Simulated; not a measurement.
# NaSr: properties of a relaxed candidate

Aim: for this structure of NaSr, compute bands, density of states and charges, tighten the relaxation, test it by its phonons and see how the gap depends on the functional.

Computed with an electronic-structure code (DFT PBE, scalar-relativistic, plane waves, PAW, unless a step names another level, unless a step's input says otherwise).

1 further run of the same task is left out (set aside as unsound or not needed).

## 1. The structure to begin with

Symmetry: R-3m, No. 166, trigonal system. Conventional cell: a = 4.154 Å, b = 4.154 Å, c = 19.513 Å, α = 90.00°, β = 90.00°, γ = 120.00°. Around Na (site symmetry -3m) lie 6 Sr at 4.04 Å and 6 Na at 4.15 Å. Sr (site symmetry -3m) has 6 Na at 4.04 Å and 6 Sr at 4.15 Å as nearest neighbours.

Coordinates:

```
CELL_PARAMETERS angstrom
2.07697 1.19914 6.50446
-2.07697 1.19914 6.50446
0.00000 -2.39828 6.50446
ATOMIC_POSITIONS crystal
Na 0.00000 0.00000 0.00000
Sr 0.50000 0.50000 0.50000
```

The cell was relaxed beforehand at this level, from a generated guess; it is a trial structure. At a tolerance of 0.05 Å it has space group R-3m (No. 166); it has 48.60 Å³/atom, an uncorrected energy of +0.07 eV/atom over the elements.

## 2. Electronic structure at the relaxed geometry

input.yaml reads:

```yaml
crystal:
  lattice:
    - [2.076974796, 1.1991419576, 6.504460218]
    - [-2.076974796, 1.1991419576, 6.504460218]
    - [0.0, -2.3982839152, 6.504460218]
  atoms:
    - { symbol: Na, position: [0.0, 0.0, 0.0] }
    - { symbol: Sr, position: [0.5, 0.5, 0.5] }
basis:
  ecutwfc: 420
kpoints:
  mp_grid: { grid: [18, 18, 18] }
  band_path:
    path:
      - [[0.0, 0.0, 0.0], [0.5, 0.5, 0.5], [0.81067503, 0.18932497, 0.5]]
      - [[0.5, -0.18932497, 0.18932497], [0.5, 0.0, 0.0], [0.0, 0.0, 0.0], [0.34466249, -0.34466249, 0.0]]
      - [[0.65533751, 0.0, 0.34466249], [0.5, 0.0, 0.5], [0.0, 0.0, 0.0]]
    npoints: 14
hamiltonian:
  xc: pbe
scf:
  occupations: { method: gaussian, width: 0.1 }
  n_extra_bands: 6
output:
  forces: true
  stress: true
  eigenvalues: true
  populations: true
  dos: { projected: true, de: 0.02, nscf_kmesh: { grid: [22, 22, 22] } }
  bader: true
  write_density: true
  write_potential: true
  elf: true
  volumetric_format: npy
```

Started as:

```sh
> dft run input.yaml --threads 1 --pin off --max-ram 2560MiB --backend cpu --events-out ev --progress --plain --runs-dir out
```

Standard output:

```text
Warning: RAYON_NUM_THREADS=1 ignored (pool sized by the plan → 1); use --threads N
basis.fft_grid_basis auto: the FFT boxes are laid along the combinations [[1, -1, 0], [0, 1, 0], [0, -1, 1]] of the cell's own vectors, 4.154, 6.933 and 4.154 Å long. The dense box has 30×48×30 points. Along the cell's own vectors, as sized, it would have 48×48×48, 2.56 times as many. Of the 12 symmetry operations that the crystal satisfies within crystal.symmetry.tolerance (time reversal apart; of a slab, those that keep its plane) the dense box along the cell's own vectors carries 12, and the one as laid loses 8 of those. basis.fft_grid_basis: typed keeps the cell's own vectors: state it where this run's energies or levels are differenced outside the engine with another run's, or held beside a run that keeps those vectors. Those combinations have planes normal to reciprocal vector 3, as the cell's own vectors have. Each planar average written beside output.write_density, output.write_potential has a row for each plane of the box: 30. The volumetric files lie along those combinations, not along the cell's own vectors: a cube or XSF file states them, and fields.json those of NumPy files.
scf.n_extra_bands = 6 over 10 filled bands (N_el = 19.0): the run solves 16 bands
Engine: dft, aarch64-unknown-linux-gnu
Pseudopotentials: kind: paw
Pseudopotential: Na, paw, valence charge 9, recommended cutoff 420 eV (normal), Na.paw
Pseudopotential: Sr, paw, valence charge 10, recommended cutoff 420 eV (normal), Sr.paw
Functional definition: PBE
  parameter kappa = 0.804
  parameter beta = 0.06672455060314922
  exchange = pbe_x(kappa = kappa, mu = beta*pi^2/3)
  correlation = pbe_c(beta = beta)
Crystal: 2 atoms, lattice volume = 97.200 Å³
Basis set: ecut = 420 eV, 1887 PW (Γ), FFT grids on a1−a2, a2, −a2+a3, exchange–correlation on 60×96×60 points (8 copies of the dense FFT grid, shifted against one another)
Bands: 16, of which v1, the nominal top of the filled ones, is band 10 counted from 1 (9 counted from 0)
Symmetry: 12 space group operations
Space group: R-3m (ITA 166), of the structure as read, at distance tolerance 4.6e-5 Å
k-points: 580 of 5832
Non-local potential: Na, projectors of the file, l = 0: 3, l = 1: 2, l = 2: 1
Non-local potential: Sr, projectors of the file, l = 0: 3, l = 1: 2, l = 2: 2
PAW form: soft (Blöchl's): semilocal exchange-correlation on the pseudo side does not see the compensation charge
PAW one-centre angular grid: Na, 110 points (default); XC on 64 Gauss nodes
PAW one-centre angular grid: Sr, 110 points (default); XC on 64 Gauss nodes
Initial density: superposition of atomic densities (neutral atoms: chi_scale 0, normalization atom), corrected by the library's trained network
Initial wavefunctions: pseudopotential atomic-orbital guess
Functional: x = pbe(κ = 0.804, μ = 0.2195149727645171), c = pbe(β = 0.06672455060314922)
SCF iter   1: F=—  HF=-5030.498334 eV  |F-HF|=—  |Δ(HF+E_count)|=         —  Δρ=1.07e-3  dr2=2.26e-3  ethr=1.77e-3  ⟨swp⟩=8.2  Hψ=63921  notcnv=0
preconditioner: auto → Kerker (q_TF=auto, 2.078 Å⁻¹)  [metal: Δε(μ)=0.001 eV  Ē_g=3.797 eV  σ=0.100 eV  W_gap=0.01  n_scr=16 (ndim 8)  ℏωp=6.5 eV  f_vac=0.000  D(μ)=1.75/eV (n_scr^D=8)]
SCF iter   2: F=—  HF=-5030.499120 eV  |F-HF|=—  |Δ(HF+E_count)|=   7.86e-4  Δρ=7.35e-4  dr2=1.06e-3  ethr=1.19e-5  ⟨swp⟩=2.5  Hψ=18144  notcnv=0  defer=2
SCF iter   3: F=—  HF=-5030.499354 eV  |F-HF|=—  |Δ(HF+E_count)|=   2.33e-4  Δρ=3.63e-4  dr2=2.27e-4  ethr=5.60e-6  ⟨swp⟩=1.3  Hψ=10146  notcnv=0  defer=2
SCF iter   4: F=—  HF=-5030.499333 eV  |F-HF|=—  |Δ(HF+E_count)|=   2.09e-5  Δρ=1.28e-4  dr2=3.53e-5  ethr=1.20e-6  ⟨swp⟩=2.2  Hψ=12243  notcnv=0  defer=2
SCF iter   5: F=—  HF=-5030.499321 eV  |F-HF|=—  |Δ(HF+E_count)|=   1.20e-5  Δρ=6.16e-5  dr2=9.23e-6  ethr=1.86e-7  ⟨swp⟩=1.1  Hψ=8648  notcnv=0  defer=2
SCF iter   6: F=—  HF=-5030.499319 eV  |F-HF|=—  |Δ(HF+E_count)|=   1.64e-6  Δρ=1.44e-5  dr2=7.62e-7  ethr=4.86e-8  ⟨swp⟩=2.5  Hψ=11558  notcnv=0  defer=2
SCF iter   7: F=-5030.499319 eV  HF=-5030.499319 eV  |F-HF|=2.52e-8  |Δ(HF+E_count)|=   1.51e-7  Δρ=3.91e-6  dr2=3.65e-8  ethr=5.26e-10  ⟨swp⟩=12.3  Hψ=65260  notcnv=0
SCF 1 converged in 7 iterations: F = -5030.499319 eV  dr2 = 3.65e-8
NSCF: frozen V_eff on 101 k-points
NSCF: frozen V_eff on 1024 k-points
SCF converged after 7 iterations
Free energy (F): -5030.499319 eV
Harris-Foulkes:  -5030.499319 eV  (|F-HF|=2.52e-8)
Internal energy: -5030.490583 eV  (E = F + TS)
E sigma→0 (E₀):  -5030.494951 eV
Entropy (-TS):   -0.008736 eV (-4.368 meV/atom)
Fermi energy:    3.386311 eV
--- Per-component energies (eV) ---
  E_band       = -379.018417
  E_kinetic    = 361.410563
  E_local      = -2256.777929  (includes V_loc(G=0)·N_el)
  E_nonlocal   = 318.016739
  E_hartree    = 743.633169
  E_xc         = -209.387058
  E_vxc        = -208.270247  (∫ρ·V_xc dr)
  E_paw        = -2957.895941  (= ΣΔE_a)
  E_vpaw       = -80.662654  (= ΣTr[D̂ρ^β])
  E_aug_tail   = -0.000027  (compensation charges beyond the density's cutoff)
  E_ewald      = -1029.490099
  E_smearing   = -0.008736  (= −TS)
  E_closure    = -0.000000  (closes the sum)
  Σ components = -5030.499319   (vs F -5030.499319, Δ=0.00e0)
--- Forces (eV/Å), atoms counted from 1 ---
  atom   1  Na     0.00000000     0.00000000    -0.00000000
  atom   2  Sr     0.00000000     0.00000000     0.00000000
  max |Σ_I F_I| component: 1.05e-28 eV/Å
--- Stress (GPa, compression-positive) ---
        0.000764      -0.000000      -0.000000
       -0.000000       0.000764       0.000000
       -0.000000       0.000000       0.000188
  P = ⅓ Tr σ = 0.0006 GPa (0.006 kbar)
--- Band table (eV; the first three rows and the last of 580) ---
  k-point 0: bands = ["-49.4299", "-33.3473", "-21.3549", "-21.3453", "-21.3453", "-15.3549", "-15.2247", "-15.2247", "-0.0129", "3.0183", "3.8268", "5.8375", "5.8375", "7.2579", "7.2579", "7.9772"]
  k-point 1: bands = ["-49.4299", "-33.3469", "-21.3548", "-21.3456", "-21.3454", "-15.3541", "-15.2308", "-15.2261", "0.0329", "3.0503", "3.8400", "5.7526", "5.8826", "7.2287", "7.2357", "7.9830"]
  k-point 2: bands = ["-49.4299", "-33.3457", "-21.3547", "-21.3463", "-21.3456", "-15.3517", "-15.2481", "-15.2302", "0.1689", "3.1405", "3.8838", "5.5293", "6.0170", "7.1471", "7.1618", "8.0024"]
  k-point 579: bands = ["-49.4299", "-33.3473", "-21.3548", "-21.3453", "-21.3453", "-15.3560", "-15.2247", "-15.2247", "0.6304", "1.3931", "4.9064", "5.8331", "5.8331", "7.3228", "7.3228", "8.2318"]
--- Löwdin populations: 2 sites ---
  site symbol       q [e]
     0     Na      9.2240
     1     Sr      9.4065
  spilling = 0.019450 (of n_electrons = 19.000000)
--- Bader charges: 2 sites ---
  site symbol  charge [e]  shift [e]
     0     Na      0.3626     0.0000
     1     Sr     -0.3626     0.0000
  estimated error of the sums over rays = 9.7e-5 e
```

Run time: 91 s. Hardware: 1 thread of Arm Neoverse V2, shared host; peak memory 1.2 GiB.

By site:

```
atom  Löwdin electrons  Bader charge (e)  Bader volume (Å³)
 Na1              9.22             +0.36               26.4
 Sr2              9.41             -0.36               70.8
```

The Löwdin counts miss 0.37 of the 19 electrons, which the atomic orbitals do not span, so they are no charges.

bands.tsv at the labelled points (eV, zero at the Fermi level; the bands nearest the Fermi level):

| point | band 9 | band 10 | band 11 | band 12 | band 13 | band 14 |
| --- | --- | --- | --- | --- | --- | --- |
| Γ | -3.40 | -0.37 | 0.44 | 2.45 | 2.45 | 3.87 |
| T | -2.76 | -1.99 | 1.52 | 2.45 | 2.45 | 3.94 |
| H2 | 0.26 | 0.39 | 0.50 | 0.92 | 1.68 | 2.52 |
| H0 | 0.26 | 0.39 | 0.50 | 0.92 | 1.68 | 2.52 |
| L | -0.73 | -0.02 | 0.30 | 1.42 | 2.48 | 3.09 |
| Γ | -3.40 | -0.37 | 0.44 | 2.45 | 2.45 | 3.87 |
| S0 | 0.23 | 0.39 | 0.58 | 1.11 | 1.40 | 2.63 |
| S2 | 0.23 | 0.39 | 0.58 | 1.11 | 1.40 | 2.63 |
| F | -0.62 | 0.09 | 0.25 | 1.35 | 1.84 | 3.28 |
| Γ | -3.40 | -0.37 | 0.44 | 2.45 | 2.45 | 3.87 |

Counts of states by energy window (eV from the Fermi level), total and by projection:

```
from  to  total  Na 3s  Sr 5s
  -3  -2   0.52   0.16   0.35
  -2  -1   0.92   0.42   0.44
  -1   0   1.47   0.59   0.55
   0   1   2.53   0.33   0.14
   1   2   2.77   0.03   0.12
   2   3   2.28   0.10   0.05
   3   4   2.58   0.05   0.03
```

The solved bands begin to run out at 4.3 eV, so nothing above is shown.

Below -3 eV lie 16 or so more states.

The maps below are laid out on this run's own conventional cell (a, b, c = 4.154, 4.154, 19.513 Å).

Density in a lattice plane of the grid's cell (edges 4.15 and 19.51 Å, at 0.000 of the third edge), which holds Na and Sr.

Ten even steps from '0' (0.02 e/Å³) to '9' (20.72 e/Å³):
```
000000
000000
000000
000000
000000
000000
000000
000000
000000
000000
000000
000000
000000
000000
000000
000000
000000
000000
000000
900000
```
Columns run along the first of these edges and rows up along the second, over one cell in 6 and 20 even steps from the bottom left corner. Atoms in the plane (fractional): Na at (0.00, 0.00), Sr at (0.00, 0.50).

ELF in the same plane.

Ten even steps from '0' (0.02) to '9' (0.85):
```
003530
762026
730203
530103
444344
441014
540004
124442
841514
091319
841514
124442
540004
441014
444344
530103
730203
762026
003530
150405
```
Columns run along the first of these edges and rows up along the second, over one cell in 6 and 20 even steps from the bottom left corner. Atoms in the plane (fractional): Na at (0.00, 0.00), Sr at (0.00, 0.50).

Both are smooth fields of the valence electrons: close to the nuclei they are not physical.

The highest ELF values outside the cores: 0.67 between the atoms, 2.2 Å from Na.

## 3. Changed: xc pbesol, mixing.algorithm broyden, mixing.beta 0.5, ecutwfc left out

input.yaml reads:

```yaml
crystal:
  lattice:
    - [2.076974796, 1.1991419576, 6.504460218]
    - [-2.076974796, 1.1991419576, 6.504460218]
    - [0.0, -2.3982839152, 6.504460218]
  atoms:
    - { symbol: Na, position: [0.0, 0.0, 0.0] }
    - { symbol: Sr, position: [0.5, 0.5, 0.5] }
kpoints:
  mp_grid: { grid: [18, 18, 18] }
hamiltonian:
  xc: pbesol
scf:
  occupations: { method: gaussian, width: 0.1 }
  mixing: { algorithm: broyden, beta: 0.5 }
output:
  forces: true
  eigenvalues: true
  stress: true
```

Started as:

```sh
> dft run input.yaml --threads 1 --pin off --max-ram 2560MiB --backend cpu --events-out ev --progress --plain --runs-dir out
```

Standard output, cut to the lines that bear on the results:

```text
Warning: RAYON_NUM_THREADS=1 ignored (pool sized by the plan → 1); use --threads N
[...]
[... 3 set-up lines as earlier in the session ...]
Functional definition: PBEsol
[...]
Crystal: 2 atoms, lattice volume = 97.200 Å³
[...]
  atom   2  Sr    -0.00000000     0.00000000    -0.00000000
[...]
--- Stress (GPa, compression-positive) ---
       -0.439172      -0.000000      -0.000000
       -0.000000      -0.439172       0.000000
       -0.000000       0.000000      -0.258095
  P = ⅓ Tr σ = -0.3788 GPa (-3.788 kbar)
--- Band table (eV; the first three rows and the last of 580) ---
  k-point 0: bands = ["-49.2170", "-33.3417", "-21.3050", "-21.2949", "-21.2949", "-15.3620", "-15.2306", "-15.2306", "-0.0825", "2.9517", "3.7647", "5.7634", "5.7634", "7.1897"]
[...]
```

Run time: 32 s. Hardware: 1 thread of Arm Neoverse V2, shared host; peak memory 0.83 GiB.

| run | ending | energy change | pressure (GPa) | gap (eV) | force (eV/Å) | cycles | time |
| --- | --- | --- | --- | --- | --- | --- | --- |
| step 2 | converged | - | 0.0 | 0.00 | 0.00 | 7 | 91 s |
| variant | converged | not comparable | -0.4 | 0.00 | 0.00 | 8 | 32 s |

Total energies don't compare across a change of functional; the pressure goes from 0.0 to -0.4 GPa.

(Part 1 of 4 ends here.)
